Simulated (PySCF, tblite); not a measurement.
# C3H10B2: geometry, infrared bands, NMR shifts and spin-spin couplings

What infrared bands, NMR shifts and spin-spin couplings should C3H10B2 (`BC[C@@H](B)C`) show?

The runs use tblite 0.8.0 and PySCF 2.14.0, with density-fitted response routines of our own; the level of theory stands in each step. All values are computed, except where a source is named. Atoms count from 0, in the outputs and in this text.

## (1) The starting structure

15 atoms, charge 0, multiplicity 1; geometry from: force field or distance geometry start.

Bonds of the start (Å): B0–C1 1.60, C1–C2 1.52, C2–B3 1.60, C2–C4 1.54, B0–H5 1.18, B0–H6 1.18, C1–H7 1.11, C1–H8 1.12, C2–H9 1.11, B3–H10 1.19, B3–H11 1.18, C4–H12 1.11, C4–H13 1.10, C4–H14 1.12.

## (2) Relaxing the molecule with GFN2-xTB

What the job is given:

```
{"job": {"kind": "relax", "xc": "GFN2-xTB", "basis": "xTB"}, "charge": 0, "multiplicity": 1}
B      2.148100     0.328000    -0.014600
C      0.879000    -0.594800     0.304000
C     -0.391700    -0.130300    -0.393000
B     -1.540400    -1.235400    -0.266000
C     -0.917500     1.202200     0.179200
H      2.498400     0.463100    -1.132400
H      2.702800     0.898900     0.854200
H      1.154700    -1.621200    -0.017500
H      0.736100    -0.627100     1.416000
H     -0.202400     0.001000    -1.478300
H     -1.938000    -1.561300     0.808600
H     -1.990200    -1.760800    -1.220700
H     -0.172800     2.009700     0.024000
H     -1.116300     1.116600     1.258700
H     -1.854200     1.519300    -0.344200
```

The run is started by

```sh
$ OMP_NUM_THREADS=1 python probes_run.py task.json out
```

This one command runs all jobs of the session in turn.

The program printed:

```text
step      E/eV     max force
  0    -379.50812    1.655
  1    -379.59101    0.452
  2    -379.61146    0.300
  3    -379.62046    0.326
  4    -379.62742    0.203
  5    -379.63127    0.141
  6    -379.63440    0.147
  7    -379.63730    0.156
  8    -379.63922    0.110
  9    -379.64023    0.100
 10    -379.64111    0.084
 11    -379.64228    0.114
 12    -379.64365    0.111
 13    -379.64479    0.069
 14    -379.64556    0.065
 15    -379.64625    0.070
 16    -379.64704    0.087
 17    -379.64774    0.069
 18    -379.64824    0.065
 19    -379.64870    0.056
 20    -379.64937    0.079
 21    -379.65043    0.102
 22    -379.65176    0.089
 23    -379.65295    0.085
 24    -379.65400    0.085
 25    -379.65534    0.125
 26    -379.65713    0.154
 27    -379.65917    0.120
 28    -379.66113    0.117
 29    -379.66311    0.104
 30    -379.66548    0.146
 31    -379.66845    0.169
 32    -379.67150    0.152
 33    -379.67306    0.185
 34    -379.67392    0.197
 35    -379.67675    0.125
 36    -379.67876    0.109
 37    -379.68264    0.167
 38    -379.68604    0.176
 39    -379.68992    0.153
 40    -379.69281    0.097
 41    -379.69285    0.171
 42    -379.69555    0.094
 43    -379.69649    0.087
 44    -379.70057    0.122
 45    -379.70165    0.100
 46    -379.70400    0.090
 47    -379.70533    0.090
 48    -379.70700    0.110
 49    -379.70836    0.102
 50    -379.70967    0.081
 51    -379.71058    0.059
 52    -379.71112    0.061
 53    -379.71142    0.039
 54    -379.71164    0.043
 55    -379.71182    0.032
 56    -379.71201    0.036
 57    -379.71214    0.025
 58    -379.71224    0.028
 59    -379.71237    0.029
 60    -379.71255    0.034
 61    -379.71276    0.036
 62    -379.71295    0.034
 63    -379.71309    0.031
 64    -379.71321    0.027
 65    -379.71334    0.033
 66    -379.71349    0.030
 67    -379.71361    0.019
 68    -379.71368    0.021
 69    -379.71373    0.020
 70    -379.71380    0.022
 71    -379.71389    0.023
 72    -379.71399    0.027
 73    -379.71408    0.024
 74    -379.71416    0.020
 75    -379.71424    0.020
 76    -379.71432    0.027
 77    -379.71440    0.027
 78    -379.71447    0.021
 79    -379.71454    0.018
 80    -379.71458    0.013
 81    -379.71461    0.012
 82    -379.71462    0.010
 83    -379.71463    0.009
```

Step by step: (not every step is listed)

```
step  energy from step 0 (eV)  largest force (eV/Å)
   0                   0.0000                1.6548
   1                  -0.0829                0.4521
   2                  -0.1033                0.2997
   3                  -0.1123                0.3264
   4                  -0.1193                0.2026
   5                  -0.1231                0.1410
   6                  -0.1263                0.1468
   7                  -0.1292                0.1561
   8                  -0.1311                0.1096
  15                  -0.1381                0.0704
  22                  -0.1436                0.0891
  29                  -0.1550                0.1040
  36                  -0.1706                0.1093
  43                  -0.1884                0.0867
  50                  -0.2015                0.0810
  57                  -0.2040                0.0252
  64                  -0.2051                0.0266
  71                  -0.2058                0.0234
  78                  -0.2063                0.0208
  79                  -0.2064                0.0175
  80                  -0.2065                0.0133
  81                  -0.2065                0.0119
  82                  -0.2065                0.0103
  83                  -0.2065                0.0090
```

Distances of close pairs at the start and the end, largest changes first:

```
  bond  before (Å)  after (Å)  change (Å)
 B0–C1       1.601      1.567      -0.034
 C1–C2       1.522      1.554      +0.032
C4–H14       1.119      1.088      -0.031
 C1–H8       1.122      1.093      -0.028
 C2–B3       1.599      1.572      -0.027
B3–H10       1.191      1.170      -0.021
C4–H12       1.109      1.089      -0.020
 C2–H9       1.109      1.094      -0.015
```

The end geometry stands in the next job.

## (3) Infrared spectrum with GFN2-xTB

What the job is given:

```
{"job": {"kind": "ir", "xc": "GFN2-xTB", "basis": "xTB"}, "charge": 0, "multiplicity": 1}
B      2.105216     0.312475    -0.000453
C      0.819268    -0.541140     0.271209
C     -0.485145    -0.085092    -0.440300
B     -1.467722    -1.288827    -0.199901
C     -0.923069     1.262488     0.135420
H      2.187792     1.007193    -0.937400
H      3.019214     0.206922     0.722813
H      1.077026    -1.551284    -0.075836
H      0.615803    -0.657538     1.339145
H     -0.239690     0.062735    -1.496262
H     -2.174363    -1.301660     0.732363
H     -1.438768    -2.216847    -0.912818
H     -0.137576     2.006935     0.011092
H     -1.142968     1.173165     1.197325
H     -1.819430     1.618465    -0.368310
```

The program printed:

```text
mode    cm-1     km/mol
  1     109.7      1.57
  2     143.3      2.94
  3     160.0      0.84
  4     212.3      0.74
  5     228.2      1.33
  6     271.1      3.93
  7     378.6      2.04
  8     397.7      1.89
  9     582.7      0.64
 10     763.0      3.17
 11     809.0     10.46
 12     825.7    172.87
 13     857.0    193.60
 14     905.2     12.47
 15     921.8     40.19
 16     983.8      3.75
 17    1022.0     21.72
 18    1083.1      6.38
 19    1110.9      2.40
 20    1174.6     11.21
 21    1190.9     30.55
 22    1201.1      7.06
 23    1207.4    151.47
 24    1309.6      2.59
 25    1331.2      1.66
 26    1411.8      1.11
 27    1440.9     14.04
 28    1505.6      1.95
 29    1507.5      2.23
 30    2631.2    155.87
 31    2634.5     59.94
 32    2662.3    134.87
 33    2667.3    139.58
 34    2895.2     30.86
 35    2943.4     41.28
 36    2961.4     52.32
 37    3010.0     45.49
 38    3025.9     55.58
 39    3032.1     32.56
```

The strongest bands and the atoms that carry them (share of the mass-weighted mode):

| cm⁻¹ | km/mol | atoms |
| --- | --- | --- |
| 826 | 172.9 | H11 31 %, H10 31 %, B3 26 % |
| 857 | 193.6 | H5 28 %, H6 24 %, B0 24 %, C1 11 % |
| 1207 | 151.5 | H9 22 %, H5 13 %, H10 12 %, H11 10 % |
| 2631 | 155.9 | H11 53 %, H10 36 % |
| 2634 | 59.9 | H6 55 %, H5 34 % |
| 2662 | 134.9 | H10 54 %, H11 35 %, B3 11 % |
| 2667 | 139.6 | H5 56 %, H6 32 %, B0 11 % |
| 3026 | 55.6 | H13 52 %, H14 39 % |

## (4) Nuclear shieldings: PBE0/pcSseg-1

Same as in step 3 but for these lines:

```diff
@@ -1,2 +1,2 @@
-{"job": {"kind": "ir", "xc": "GFN2-xTB", "basis": "xTB"}, "charge": 0, "multiplicity": 1}
+{"job": {"kind": "nmr", "xc": "PBE0", "basis": "pcSseg-1"}, "charge": 0, "multiplicity": 1}
 B      2.105216     0.312475    -0.000453
```

Method: GIAO PBE0/pcSseg-1 NMR shielding, non-relativistic, gas phase.

The program printed:

```text
coarse grid: 11632 points
cycle   1  E = -169.6615041935  dE =  1.406e-01  |g| = 3.576e-01  |ddm| = 3.092e+00
cycle   2  E = -169.6552768216  dE =  6.227e-03  |g| = 4.038e-01  |ddm| = 6.985e-01
cycle   3  E = -169.6985083700  dE = -4.323e-02  |g| = 3.881e-02  |ddm| = 3.983e-01
cycle   4  E = -169.6988641007  dE = -3.557e-04  |g| = 1.297e-02  |ddm| = 4.724e-02
cycle   5  E = -169.6989052069  dE = -4.111e-05  |g| = 3.984e-03  |ddm| = 1.234e-02
cycle   6  E = -169.6989088592  dE = -3.652e-06  |g| = 8.015e-04  |ddm| = 3.490e-03
final grid: 109760 points
cycle   7  E = -169.7269769369  dE = -4.268e-05  |g| = 7.531e-03  |ddm| = 2.621e-02
cycle   8  E = -169.7269714585  dE =  5.478e-06  |g| = 8.943e-03  |ddm| = 1.496e-02
cycle   9  E = -169.7269924770  dE = -2.102e-05  |g| = 6.222e-04  |ddm| = 8.068e-03
cycle  10  E = -169.7269925796  dE = -1.025e-07  |g| = 1.207e-04  |ddm| = 6.370e-04
cycle  11  E = -169.7269925825  dE = -2.985e-09  |g| = 5.310e-05  |ddm| = 1.219e-04
cycle  12  E = -169.7269925832  dE = -7.046e-10  |g| = 7.076e-06  |ddm| = 4.901e-05
converged SCF energy = -169.7269925832

GIAO shielding tensors (ppm)
atom      isotropic    diamagn.    paramagn.     s11        s22        s33       span
  0 B        5.522     191.576    -186.054    -75.122    -32.841    124.530    199.652
  1 C      159.832     253.029     -93.197    125.526    152.600    201.372     75.846
  2 C      150.174     248.018     -97.844    122.588    150.815    177.119     54.531
  3 B       15.917     193.486    -177.569    -53.370    -23.286    124.408    177.779
  4 C      162.315     247.704     -85.389    146.440    156.986    183.518     37.078
  5 H       23.312      29.935      -6.623     13.984     27.054     28.898     14.914
  6 H       23.490      29.374      -5.883     15.963     26.770     27.738     11.774
  7 H       31.160      31.144       0.016     24.880     30.035     38.566     13.686
  8 H       30.277      32.176      -1.900     25.547     29.611     35.672     10.125
  9 H       29.118      32.610      -3.492     24.451     28.408     34.496     10.045
 10 H       24.393      30.497      -6.104     16.610     27.848     28.722     12.112
 11 H       24.121      30.367      -6.246     17.176     26.756     28.431     11.255
 12 H       30.645      31.035      -0.390     26.227     29.455     36.253     10.026
 13 H       30.655      31.081      -0.426     27.178     28.810     35.978      8.799
 14 H       30.227      29.883       0.345     26.335     27.268     37.078     10.742
```

Run time: 30 s. Hardware: 1 thread of Arm Neoverse N1, shared host; peak memory 0.63 GiB.

Shifts follow as δ = σ(reference) − σ, with reference shieldings (ppm) from runs at the same level and on the same kind of geometry: 1H TMS 31.72, 13C TMS 186.9, 11B BF3·OEt2 100.1. The references are single molecules in the gas phase. Atoms listed in one row are averaged.

```csv
atoms,environment,σ (ppm),δ (ppm),δ scaled to CDCl3
C2,sp3 CH bonded to B,150.2,36.8,34.0
C1,sp3 CH2 bonded to B,159.8,27.1,24.5
C4,methyl carbon,162.3,24.6,22.1
"H5, H6",hydrogen on a boron bonded to C,23.40,8.32,–
"H10, H11",hydrogen on a boron bonded to C,24.26,7.46,–
H9,hydrogen on an sp3 CH bonded to B,29.12,2.60,2.56
H8,hydrogen on an sp3 CH2 bonded to B,30.28,1.44,1.46
"H12, H13, H14",hydrogen on a methyl carbon,30.51,1.21,1.24
H7,hydrogen on an sp3 CH2 bonded to B,31.16,0.56,0.63
B0,"boron bonded to C, 2 H",5.5,94.5,–
B3,"boron bonded to C, 2 H",15.9,84.2,–
```

The scaled column applies a straight-line fit of computed shieldings to shifts measured in CDCl3 (root-mean-square error 0.16 ppm for H, 1.9 ppm for C).

The run also stored atomic charges by several schemes (e):

```
atoms  Mulliken    IAO  Hirshfeld  ESP fit
   B0      0.20   0.08       0.17     0.41
   C1     -0.47  -0.39      -0.12    -0.33
   C2     -0.45  -0.23      -0.09     0.32
   B3      0.20   0.06       0.15     0.23
   C4     -0.21  -0.41      -0.12    -0.40
```

Mayer bond orders: B0–C1 1.00, C1–C2 0.98, C2–B3 0.98, C2–C4 1.03.

Orbitals, density, ELF and potential are computed afterwards from the orbital file.

Frontier orbitals at PBE0/pcSseg-1, with the share of their density that lies nearest to each atom:

```
orbital  energy (eV)                                  lies on
   HOMO        -8.16                C2 25 %; B3 19 %; C1 12 %
   LUMO        -1.44  B0 49 %; H5, H6 about 14 % each; H7 7 %
```

ELF in a plane through or near 6 of the atoms.

Values, 10 rows by 14 columns:
```
0.00 0.00 0.00 0.00 0.00 0.00 0.00 0.00 0.00 0.00 0.00 0.00 0.00 0.00
0.00 0.00 0.00 0.00 0.00 0.00 0.04 0.02 0.03 0.03 0.00 0.00 0.00 0.00
0.00 0.00 0.00 0.00 0.00 0.38 0.99 0.62 0.80 0.97 0.14 0.00 0.00 0.00
0.00 0.00 0.00 0.05 0.09 0.13 0.99 0.76 0.90 0.97 0.18 0.00 0.00 0.00
0.00 0.00 0.05 0.33 0.66 0.25 0.06 0.87 0.71 0.07 0.01 0.00 0.00 0.00
0.00 0.01 0.52 0.83 0.86 0.92 0.69 0.56 0.92 0.53 0.51 0.13 0.00 0.00
0.00 0.00 0.43 0.81 0.20 0.69 0.90 0.26 0.28 0.11 0.48 0.08 0.00 0.00
0.00 0.00 0.00 0.03 0.02 0.94 1.00 0.28 0.52 0.96 0.66 0.03 0.00 0.00
0.00 0.00 0.00 0.00 0.00 0.07 0.25 0.01 0.07 0.49 0.12 0.00 0.00 0.00
0.00 0.00 0.00 0.00 0.00 0.00 0.00 0.00 0.00 0.00 0.00 0.00 0.00 0.00
```
The map spans 11.2 Å across and 9.2 Å up, centred on the molecule. Atoms in the plane (x, y in Å): B0 (-2.1, -0.2), B3 (1.7, -0.9), C4 (0.6, 1.4), H7 (-0.7, -1.8), H12 (-0.3, 2.0), H14 (1.4, 2.0).

On the surface of density 0.002 e/bohr³ the electrostatic potential runs from -0.33 to 1.59 V.

(Continued in part 2 of 2.)
